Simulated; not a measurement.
**Br- + ClH (HBrCl−): an exchange reaction of three atoms**

How does the energy of Br- + ClH (the system Br + ClH), charge −1 change over two coordinates at once? A grid of runs gives the map.

Method: RKS PBE-D4/def2-TZVPD; program: unnamed code.

## 1. Reference: Br− by itself, as typed

Contents of input.yaml:

```yaml
crystal:
  periodic: [false, false, false]
  atoms:
    - { symbol: Br, position_ang: [0.0, 0.0, 0.0] }
total_charge: -1
basis:
  gaussian: { orbitals: def2-TZVPD }
hamiltonian:
  xc: pbe
```

Run with:

```sh
dft run input.yaml --threads 1 --pin off --max-ram 2560MiB --backend cpu --events-out ev --progress --plain --runs-dir out
```

Output:

```text
Warning: RAYON_NUM_THREADS=1 ignored (pool sized by the plan → 1); use --threads N
Engine: dft, aarch64-unknown-linux-gnu
Functional definition: PBE
  parameter kappa = 0.804
  parameter beta = 0.06672455060314922
  exchange = pbe_x(kappa = kappa, mu = beta*pi^2/3)
  correlation = pbe_c(beta = beta)
420 factors; their error is unknown
mean field evaluation 1: about -70032.3523 eV, gradient 5.0e1 eV
mean field evaluation 2: about -70029.6696 eV, gradient 7.2e1 eV
mean field evaluation 4: about -70037.9996 eV, gradient 2.8e0 eV
mean field evaluation 8: about -70038.0232 eV, gradient 1.4e-3 eV
mean field -70038.02322931 eV, -2573.8498801998 hartree, gradient 4.9e-5 eV, S^2 0.000000; 0 other end points of the search recorded, 0 dependent functions left out
reference -70038.02325716 eV, -2573.8498812232 hartree; 18, 18 occupied and 39, 39 virtual orbitals, 420 factors
Total energy: -70038.02325716 eV, -2573.8498812232 hartree
```

It took 0.35 s on 1 thread of Arm Neoverse V2, shared host; peak memory 0.071 GiB.

## 2. Reference run: HCl, relaxed

Contents of input.yaml:

```yaml
crystal:
  periodic: [false, false, false]
  atoms:
    - { symbol: Cl, position_ang: [0.0, 0.0, 0.0] }
    - { symbol: H, position_ang: [1.33, 0.0, 0.0] }
basis:
  gaussian: { orbitals: def2-TZVPD }
hamiltonian:
  xc: pbe
  dispersion: d4
output:
  forces: true
relax:
  f_tol: 0.003
  max_steps: 120
```

Run with:

```sh
dft run input.yaml --threads 1 --pin off --max-ram 2560MiB --backend cpu --events-out ev --progress --plain --runs-dir out
```

Output, shortened:

```text
Warning: RAYON_NUM_THREADS=1 ignored (pool sized by the plan → 1); use --threads N
[...]
[... 1 set-up line as earlier in the session ...]
[...]
331 factors; their error is unknown
[...]
mean field -12534.31384200 eV, -460.6275376305 hartree, gradient 1.3e-5 eV, S^2 0.000000; 0 other end points of the search recorded, 0 dependent functions left out
[...]
reference -12534.31388960 eV, -460.6275393797 hartree; 9, 9 occupied and 46, 46 virtual orbitals, 331 factors
relax step   1: F+E_penalty+E_count = -12534.31955014 eV  Δ(F+E_penalty+E_count) = +0.000e0 eV  max|allowed force component| = 1.083e0 eV/Å  Δτ_max = 0.0000 Å  (22 SCF iters, accepted)
[...]
relax step   4: F+E_penalty+E_count = -12534.34200107 eV  Δ(F+E_penalty+E_count) = -1.602e-5 eV  max|allowed force component| = 1.087e-2 eV/Å  Δτ_max = 0.0007 Å  (18 SCF iters, accepted)
[...]
relax step   5: F+E_penalty+E_count = -12534.34200303 eV  Δ(F+E_penalty+E_count) = -1.962e-6 eV  max|allowed force component| = 9.319e-6 eV/Å  Δτ_max = 0.0002 Å  (19 SCF iters, accepted)
331 factors; their error is unknown
mean field -12534.33633118 eV, -460.6283640924 hartree, gradient 2.2e-5 eV, S^2 0.000000; 1 other end points of the search recorded, 0 dependent functions left out
[...]
reference -12534.33637846 eV, -460.6283658301 hartree; 9, 9 occupied and 46, 46 virtual orbitals, 331 factors
Total energy: -12534.34205032 eV, -460.6285742669 hartree
Atom 0 at     0.019993     0.000000    -0.000000 Å, force     0.000010     0.000000     0.000000 eV/Å
Atom 1 at     1.310007    -0.000000     0.000000 Å, force    -0.000010    -0.000000    -0.000000 eV/Å
Dipole moment:     0.226392    -0.000000    -0.000000 e Å
```

It took 2.4 s on 1 thread of Arm Neoverse V2, shared host; peak memory 0.088 GiB.

The steps of the relaxation:

| step | energy from step 1 (eV) | largest force component (eV/Å) |
| --- | --- | --- |
| 1 | 0.0000 | 1.0829 |
| 2 | -0.0187 | 0.4639 |
| 3 | -0.0224 | 0.0330 |
| 4 | -0.0225 | 0.0109 |
| 5 | -0.0225 | 0.0000 |

The bond:

```
  bond  before (Å)  after (Å)  change (Å)
Cl1–H2       1.330      1.290      -0.040
```

## 3. The grid

First coordinate, distance Br1–Cl2: 17 values from 1.776 to 4.176 Å. Second coordinate, distance Cl2–H3: 17 values from 1.064 to 3.464 Å.

Nothing else is relaxed (the angle Br1–Cl2–H3 is fixed at 120 degrees). Energies count from Br with charge -1 far from the relaxed ClH (each part in its own basis).

Of the runs on the grid, 3 are shown in the steps below; the others differ only in the two coordinates.

## 4. Grid point distance Br1–Cl2 = 2.447 Å, distance Cl2–H3 = 1.460 Å

Contents of input.yaml:

```yaml
crystal:
  periodic: [false, false, false]
  atoms:
    - { symbol: Br, position_ang: [-2.447, 0.0, 0.0] }
    - { symbol: Cl, position_ang: [0.0, 0.0, 0.0] }
    - { symbol: H, position_ang: [0.73, 1.264397, 0.0] }
total_charge: -1
basis:
  gaussian: { orbitals: def2-TZVPD }
hamiltonian:
  xc: pbe
  dispersion: d4
output:
  forces: true
```

Run with:

```sh
dft run input.yaml --threads 1 --pin off --max-ram 2560MiB --backend cpu --events-out ev --progress --plain --runs-dir out
```

Output, shortened:

```text
Warning: RAYON_NUM_THREADS=1 ignored (pool sized by the plan → 1); use --threads N
[...]
[... 1 set-up line as earlier in the session ...]
[...]
751 factors; their error is unknown
[...]
mean field -82570.60265848 eV, -3034.4136793346 hartree, gradient 5.0e-5 eV, S^2 0.000000; 0 other end points of the search recorded, 0 dependent functions left out
[...]
reference -82570.60269650 eV, -3034.4136807315 hartree; 27, 27 occupied and 85, 85 virtual orbitals, 751 factors
Total energy: -82570.65592446 eV, -3034.4156368233 hartree
Atom 0 at    -2.447000     0.000000     0.000000 Å, force    -4.134188    -0.558529     0.000000 eV/Å
Atom 1 at     0.000000     0.000000     0.000000 Å, force     4.201111     2.546658     0.000000 eV/Å
Atom 2 at     0.730000     1.264397     0.000000 Å, force    -0.066922    -1.988130    -0.000000 eV/Å
Dipole moment:     0.252574     0.123382     0.000000 e Å
```

It took 1.9 s on 1 thread of Arm Neoverse V2, shared host; peak memory 0.12 GiB.

On the map this point reads 165 kJ/mol.

## 5. Point distance Br1–Cl2 = 2.595 Å, distance Cl2–H3 = 2.367 Å

Contents of input.yaml:

```yaml
crystal:
  periodic: [false, false, false]
  atoms:
    - { symbol: Br, position_ang: [-2.595, 0.0, 0.0] }
    - { symbol: Cl, position_ang: [0.0, 0.0, 0.0] }
    - { symbol: H, position_ang: [1.1835, 2.049882, 0.0] }
total_charge: -1
basis:
  gaussian: { orbitals: def2-TZVPD }
hamiltonian:
  xc: pbe
  dispersion: d4
output:
  forces: true
```

Run with:

```sh
dft run input.yaml --threads 1 --pin off --max-ram 2560MiB --backend cpu --events-out ev --progress --plain --runs-dir out
```

Output, shortened:

```text
Warning: RAYON_NUM_THREADS=1 ignored (pool sized by the plan → 1); use --threads N
[...]
[... 1 set-up line as earlier in the session ...]
[...]
751 factors; their error is unknown
[...]
mean field -82569.37970162 eV, -3034.3687364990 hartree, gradient 6.7e-6 eV, S^2 0.000000; 2 other end points of the search recorded, 0 dependent functions left out
[...]
reference -82569.37974738 eV, -3034.3687381806 hartree; 27, 27 occupied and 85, 85 virtual orbitals, 751 factors
Total energy: -82569.43721766 eV, -3034.3708501745 hartree
Atom 0 at    -2.595000     0.000000     0.000000 Å, force    -0.511352    -0.467019     0.000000 eV/Å
Atom 1 at     0.000000     0.000000     0.000000 Å, force     0.550532     1.558890    -0.000000 eV/Å
Atom 2 at     1.183500     2.049882     0.000000 Å, force    -0.039180    -1.091871    -0.000000 eV/Å
Dipole moment:    -0.747136    -0.299091     0.000000 e Å
```

Run time: 4.3 s. Hardware: 1 thread of Arm Neoverse V2, shared host; peak memory 0.16 GiB.

On the map this point reads 283 kJ/mol.

## 6. Point distance Br1–Cl2 = 3.983 Å, distance Cl2–H3 = 1.336 Å

Contents of input.yaml:

```yaml
crystal:
  periodic: [false, false, false]
  atoms:
    - { symbol: Br, position_ang: [-3.983, 0.0, 0.0] }
    - { symbol: Cl, position_ang: [0.0, 0.0, 0.0] }
    - { symbol: H, position_ang: [0.668, 1.15701, 0.0] }
total_charge: -1
basis:
  gaussian: { orbitals: def2-TZVPD }
hamiltonian:
  xc: pbe
  dispersion: d4
output:
  forces: true
```

Run with:

```sh
dft run input.yaml --threads 1 --pin off --max-ram 2560MiB --backend cpu --events-out ev --progress --plain --runs-dir out
```

Output, shortened:

```text
Warning: RAYON_NUM_THREADS=1 ignored (pool sized by the plan → 1); use --threads N
[...]
[... 1 set-up line as earlier in the session ...]
[...]
751 factors; their error is unknown
[...]
mean field -82572.29800732 eV, -3034.4759822552 hartree, gradient 2.4e-5 eV, S^2 0.000000; 0 other end points of the search recorded, 0 dependent functions left out
[...]
reference -82572.29805725 eV, -3034.4759840900 hartree; 27, 27 occupied and 85, 85 virtual orbitals, 751 factors
Total energy: -82572.32586777 eV, -3034.4770061079 hartree
Atom 0 at    -3.983000     0.000000     0.000000 Å, force    -0.007609    -0.013318     0.000000 eV/Å
Atom 1 at     0.000000     0.000000     0.000000 Å, force     0.577923     1.080539    -0.000000 eV/Å
Atom 2 at     0.668000     1.157010     0.000000 Å, force    -0.570314    -1.067221     0.000000 eV/Å
Dipole moment:     1.288801     0.211823     0.000000 e Å
```

It took 2.1 s on 1 thread of Arm Neoverse V2, shared host; peak memory 0.11 GiB.

On the map this point reads 3.8 kJ/mol.

## 7. Energy over the grid

289 points were computed. Energies in kJ/mol, from Br with charge -1 far from the relaxed ClH (each part in its own basis); the table lists every other line.

```csv
"distance Cl2–H3 (Å) ↓, distance Br1–Cl2 (Å) →",1.776,1.937,2.172,2.447,2.751,3.079,3.427,3.794,4.176
3.464,672,482,366,330,337,358,378,391,398
3.082,669,479,361,323,327,345,361,372,377
2.715,669,478,356,312,309,320,332,339,343
2.367,679,483,351,294,278,279,285,289,292
2.039,706,500,346,264,228,217,216,218,220
1.735,755,528,338,219,158,134,127,126,127
1.460,825,563,322,165,82,47,35,32,32
1.225,921,623,345,164,70,28,13,8,8
1.064,1077,763,471,281,182,139,122,117,117
```

On the same grid, largest force on an atom (eV/Å):

| distance Cl2–H3 (Å) ↓, distance Br1–Cl2 (Å) → | 1.776 | 1.937 | 2.172 | 2.447 | 2.751 | 3.079 | 3.427 | 3.794 | 4.176 |
| --- | --- | --- | --- | --- | --- | --- | --- | --- | --- |
| 3.464 | 17.2 | 8.4 | 2.8 | 0.4 | 0.7 | 0.7 | 0.6 | 0.4 | 0.4 |
| 3.082 | 17.1 | 8.4 | 2.9 | 0.7 | 0.8 | 0.8 | 0.7 | 0.7 | 0.8 |
| 2.715 | 17.2 | 8.5 | 3.1 | 1.1 | 1.1 | 1.1 | 1.2 | 1.2 | 1.2 |
| 2.367 | 17.4 | 8.9 | 3.6 | 1.7 | 1.7 | 1.8 | 1.8 | 1.9 | 1.9 |
| 2.039 | 17.9 | 9.7 | 4.6 | 2.8 | 2.7 | 2.7 | 2.7 | 2.8 | 2.8 |
| 1.735 | 19.0 | 11.3 | 6.3 | 4.3 | 3.8 | 3.6 | 3.6 | 3.6 | 3.6 |
| 1.460 | 20.9 | 13.7 | 8.1 | 4.9 | 3.7 | 3.3 | 3.1 | 3.1 | 3.2 |
| 1.225 | 23.3 | 15.8 | 9.3 | 4.7 | 2.7 | 2.5 | 2.4 | 2.3 | 2.3 |
| 1.064 | 24.6 | 16.6 | 14.0 | 13.6 | 13.4 | 13.3 | 13.2 | 13.2 | 13.2 |

## 8. What came out

| quantity | value |
| --- | --- |
| lowest point | distance Br1–Cl2 = 3.983 Å, distance Cl2–H3 = 1.336 Å, 3.8 kJ/mol |
| highest computed point | distance Br1–Cl2 = 1.776 Å, distance Cl2–H3 = 1.064 Å, 1073 kJ/mol above the lowest |
| largest force on an atom (eV/Å) | 0.4 at distance Br1–Cl2 = 3.983 Å, distance Cl2–H3 = 3.464 Å to 24.6 at distance Br1–Cl2 = 1.776 Å, distance Cl2–H3 = 1.064 Å; 1.2 at the lowest point |
| time for the whole task | 23 min on 1 thread, shared host |

The lowest computed point is at distance Br1–Cl2 = 3.983 Å, distance Cl2–H3 = 1.336 Å, 3.8 kJ/mol from Br with charge -1 far from the relaxed ClH (each part in its own basis). The highest computed point, distance Br1–Cl2 = 1.776 Å, distance Cl2–H3 = 1.064 Å, lies 1073 kJ/mol above the lowest. The reference is spin-restricted, so regions with a bond pulled apart lie too high.
